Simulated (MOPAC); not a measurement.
# Si2NH4F3 (SMILES F[SiH2]N[SiH](F)F) at PM6-D3H4, part 2 of 2

MOPAC 23.2.5.

## (3) The doublet cation: a single-point energy at PM6-D3H4

Contents of run.mop:

```
PM6-D3H4 CHARGE=1 UHF 1SCF DISP AUX(PRECISION=6) T=10M THREADS=1
job F3H4NSi2

F     -1.762305 +1     1.833462 +1     1.048201 +1
Si    -0.424167 +1     0.995655 +1     1.235460 +1
N     -0.352063 +1    -0.352285 +1     0.136511 +1
Si     0.737981 +1    -0.496895 +1    -1.187280 +1
F      0.850327 +1    -1.987778 +1    -1.668137 +1
F      2.199885 +1    -0.015132 +1    -0.876226 +1
H      0.673419 +1     1.917938 +1     0.992558 +1
H     -0.499209 +1     0.499054 +1     2.598440 +1
H     -1.023402 +1    -1.132462 +1     0.276619 +1
H      0.305986 +1     0.254922 +1    -2.323625 +1
```

Run with:

```sh
mopac run.mop
```

run.out:

```text
MOPAC v23.2.5
PM6-D3H4 CALCULATION RESULTS

 *  PM6-D3H4   - CORRECT DISPERSION AND HYDROGEN BOND TERMS USING THE D3H4 METHOD
 *  UHF        - UNRESTRICTED HARTREE-FOCK CALCULATION
 *
 *
 *
 *                 CHARGE ON SYSTEM = +1
 *
 *
 *
 *  1SCF       - DO 1 SCF AND THEN STOP
 *  THREADS=1  - MULTI-THREADING NOT USED
 *  AUX        - OUTPUT AUXILIARY INFORMATION
 *  DISP       - PRINT DISPERSION AND HYDROGEN BOND ENERGIES
PM6-D3H4 CHARGE=1 UHF 1SCF DISP AUX(PRECISION=6) T=10M THREADS=1
 job F3H4NSi2

   ATOM   CHEMICAL          X               Y               Z
  NUMBER   SYMBOL      (ANGSTROMS)     (ANGSTROMS)     (ANGSTROMS)

     1       F         -1.76230500  *   1.83346200  *   1.04820100  *
     2      Si         -0.42416700  *   0.99565500  *   1.23546000  *
     3       N         -0.35206300  *  -0.35228500  *   0.13651100  *
     4      Si          0.73798100  *  -0.49689500  *  -1.18728000  *
     5       F          0.85032700  *  -1.98777800  *  -1.66813700  *
     6       F          2.19988500  *  -0.01513200  *  -0.87622600  *
     7       H          0.67341900  *   1.91793800  *   0.99255800  *
     8       H         -0.49920900  *   0.49905400  *   2.59844000  *
     9       H         -1.02340200  *  -1.13246200  *   0.27661900  *
    10       H          0.30598600  *   0.25492200  *  -2.32362500  *

          CARTESIAN COORDINATES

    NO.       ATOM           X           Y           Z

     1         F         -1.7623      1.8335      1.0482
     2        Si         -0.4242      0.9957      1.2355
     3         N         -0.3521     -0.3523      0.1365
     4        Si          0.7380     -0.4969     -1.1873
     5         F          0.8503     -1.9878     -1.6681
     6         F          2.1999     -0.0151     -0.8762
     7         H          0.6734      1.9179      0.9926
     8         H         -0.4992      0.4991      2.5984
     9         H         -1.0234     -1.1325      0.2766
    10         H          0.3060      0.2549     -2.3236

           Empirical Formula: H4 N F3 Si2  =    10 atoms

      MOLECULAR POINT GROUP   :   C1

          UHF CALCULATION, NO. OF ALPHA ELECTRONS =   19
                           NO. OF BETA  ELECTRONS =   18

 -------------------------------------------------------------------------------
 PM6-D3H4 CHARGE=1 UHF 1SCF DISP AUX(PRECISION=6) T=10M THREADS=1
 job F3H4NSi2

     1SCF WAS SPECIFIED, SO BFGS WAS NOT USED
     SCF FIELD WAS ACHIEVED

                              PM6-D3H4 CALCULATION

          FINAL HEAT OF FORMATION =        -83.36239 KCAL/MOL =    -348.78825 KJ/MOL

          TOTAL ENERGY            =     -41292.74524 KCAL/MOL = ELECTRONIC ENERGY + CORE-CORE REPULSION
          ENERGY OF ATOMS         =      41210.67595 KCAL/MOL
                              SUM =        -82.06929 KCAL/MOL
          DISPERSION ENERGY       =         -0.88992 KCAL/MOL
          H - H CORRECTION ENERGY =          0.09653 KCAL/MOL
          MM CORRECTION FOR >N-   =         -0.49971 KCAL/MOL
                              SUM =        -83.36239 KCAL/MOL = FINAL HEAT OF FORMATION

          TOTAL ENERGY            =      -1790.62291 EV
          ELECTRONIC ENERGY       =      -4565.32732 EV
          CORE-CORE REPULSION     =       2774.70441 EV
          COSMO AREA              =        141.56 SQUARE ANGSTROMS
          COSMO VOLUME            =        136.76 CUBIC ANGSTROMS

          IONIZATION POTENTIAL    =         15.903956 EV
          ALPHA SOMO LUMO (EV)    =        -15.988 -5.051
          BETA  SOMO LUMO (EV)    =        -15.904 -9.668
          NO. OF ALPHA ELECTRONS  =         19
          NO. OF BETA  ELECTRONS  =         18
          MOLECULAR WEIGHT        =        131.2045         POINT GROUP:  C1

          MOLECULAR DIMENSIONS (Angstroms)

            Atom       Atom       Distance
            F     5    F     1     5.36714
            H    10    H     8     3.94846
            H     9    F     6     3.18990

          SCF CALCULATIONS        =          1

          WALL-CLOCK TIME         =      0.082 SECONDS
          COMPUTATION TIME        =      0.082 SECONDS

   ATOM   CHEMICAL          X               Y               Z
  NUMBER   SYMBOL      (ANGSTROMS)     (ANGSTROMS)     (ANGSTROMS)

     1       F         -1.76230500  *   1.83346200  *   1.04820100  *
     2      Si         -0.42416700  *   0.99565500  *   1.23546000  *
     3       N         -0.35206300  *  -0.35228500  *   0.13651100  *
     4      Si          0.73798100  *  -0.49689500  *  -1.18728000  *
     5       F          0.85032700  *  -1.98777800  *  -1.66813700  *
     6       F          2.19988500  *  -0.01513200  *  -0.87622600  *
     7       H          0.67341900  *   1.91793800  *   0.99255800  *
     8       H         -0.49920900  *   0.49905400  *   2.59844000  *
     9       H         -1.02340200  *  -1.13246200  *   0.27661900  *
    10       H          0.30598600  *   0.25492200  *  -2.32362500  *

                             CARTESIAN COORDINATES

   1    F       -1.762305000     1.833462000     1.048201000
   2   Si       -0.424167000     0.995655000     1.235460000
   3    N       -0.352063000    -0.352285000     0.136511000
   4   Si        0.737981000    -0.496895000    -1.187280000
   5    F        0.850327000    -1.987778000    -1.668137000
   6    F        2.199885000    -0.015132000    -0.876226000
   7    H        0.673419000     1.917938000     0.992558000
   8    H       -0.499209000     0.499054000     2.598440000
   9    H       -1.023402000    -1.132462000     0.276619000
  10    H        0.305986000     0.254922000    -2.323625000

           Empirical Formula: H4 N F3 Si2  =    10 atoms

      MOLECULAR POINT GROUP   :   C1

          ALPHA EIGENVALUES
 -45.58803 -45.36357 -45.05049 -37.60429 -24.50312 -23.76855 -21.50360 -21.06259
 -20.79509 -20.47672 -20.27892 -20.26236 -20.16002 -19.95493 -19.66570 -19.64304
 -18.34920 -17.06813 -15.98768  -5.05105  -4.65775  -4.37143  -4.27244  -4.15764
  -3.95439  -3.83148  -3.41957  -3.24412  -3.20560  -2.94818  -2.45646  -1.51706
  -1.13403  -0.67756  -0.22097   0.07176   0.23531   0.45083

           BETA EIGENVALUES
 -45.58221 -45.35786 -45.03561 -35.55890 -24.00922 -23.35382 -21.26597 -20.79464
 -20.55880 -20.29058 -20.19956 -20.16475 -19.99203 -19.81532 -19.58446 -18.11822
 -17.04192 -15.90396  -9.66760  -4.68785  -4.62170  -4.34632  -4.13940  -4.02200
  -3.88027  -3.73060  -3.21194  -3.14121  -2.98609  -2.90049  -2.13830  -1.28565
  -0.96118  -0.39831  -0.21738   0.12367   0.26851   0.48632

              NET ATOMIC CHARGES AND DIPOLE CONTRIBUTIONS

  ATOM NO.   TYPE          CHARGE      No. of ELECS.   s-Pop       p-Pop       d-Pop
    1          F          -0.312508        7.3125     1.93090     5.38161
    2         Si           0.806975        3.1930     1.07722     1.19095     0.92486
    3          N          -0.208994        5.2090     1.54309     3.66591
    4         Si           0.914841        3.0852     0.95628     0.94012     1.18876
    5          F          -0.266945        7.2669     1.92976     5.33719
    6          F          -0.266606        7.2666     1.92948     5.33712
    7          H          -0.010139        1.0101     1.01014
    8          H           0.002666        0.9973     0.99733
    9          H           0.298380        0.7016     0.70162
   10          H           0.042331        0.9577     0.95767
 DIPOLE           X         Y         Z       TOTAL
 POINT-CHG.    -1.771    -0.084     1.895     2.596
 HYBRID        -0.607    -1.125     0.168     1.290
 SUM           -2.379    -1.209     2.063     3.373

          ATOMIC ORBITAL ELECTRON POPULATIONS

     Atom    s        px        py        pz      x^2-y^2     xz        z^2       yz        xy
    1  F   1.93090   1.72142   1.79068   1.86951
    2 Si   1.07722   0.31589   0.40140   0.47366   0.15124   0.07980   0.21768   0.19232   0.28382
    3  N   1.54309   1.22290   1.26924   1.17377
    4 Si   0.95628   0.26092   0.27328   0.40592   0.27561   0.25443   0.17565   0.26434   0.21872
    5  F   1.92976   1.86552   1.65159   1.82008
    6  F   1.92948   1.65232   1.83581   1.84900
    7  H   1.01014
    8  H   0.99733
    9  H   0.70162
   10  H   0.95767

                    (SZ)    =    0.500000
                    (S**2)  =    0.760089

          ATOMIC ORBITAL SPIN POPULATIONS

    Atom   Total    s     px     py     pz   x^2-y^2  xz     z^2    yz     xy
         Atomic
    1  F  0.0061  0.000 -0.001  0.005  0.002
    2 Si -0.0047 -0.006  0.015 -0.019 -0.017 -0.004  0.001  0.040 -0.012 -0.003
    3  N  0.9776  0.043  0.309  0.175  0.451
    4 Si  0.0065 -0.005  0.001 -0.004 -0.016  0.005 -0.007  0.023  0.010 -0.002
    5  F  0.0002  0.000 -0.000 -0.000  0.000
    6  F  0.0041  0.000  0.001 -0.000  0.003
    7  H  0.0040  0.004
    8  H  0.0321  0.032
    9  H -0.0417 -0.042
   10  H  0.0157  0.016

 *                    *
 * JOB ENDED NORMALLY *
 *                    *

 TOTAL JOB TIME:             0.09 SECONDS

 == MOPAC DONE ==
```

It took 0.1 s on 1 thread of Intel Xeon Platinum 8375C at 2.90GHz (Ice Lake), shared host.

## (4) Outcome

The summary covers parts 1 to 2.

At PM6-D3H4:

| quantity | value |
| --- | --- |
| run 2, PM6-D3H4: heat of formation | -321.7 kcal/mol |
| run 2, PM6-D3H4: lowest harmonic wavenumber | 30 cm⁻¹ |
| run 2, PM6-D3H4: highest harmonic wavenumber | 2711 cm⁻¹ |
| run 2, PM6-D3H4: zero-point energy | 123.4 kJ/mol |
| doublet cation: total energy | -65.80418 Eh |
| doublet cation: HOMO energy (over α and β) | -15.90 eV |
| doublet cation: LUMO energy (over α and β) | -9.67 eV |
| doublet cation: dispersion energy | -3.72 kJ/mol |
| doublet cation: heat of formation | -83.4 kcal/mol |
| doublet cation: ⟨S²⟩ | 0.760 |
| vertical ionisation energy (to the doublet cation) | 10.334 eV |

In words: Removing an electron at fixed nuclei costs 10.33 eV (997 kJ/mol). All 24 modes (run 2, PM6-D3H4) are real, so the shape is a minimum at this level.
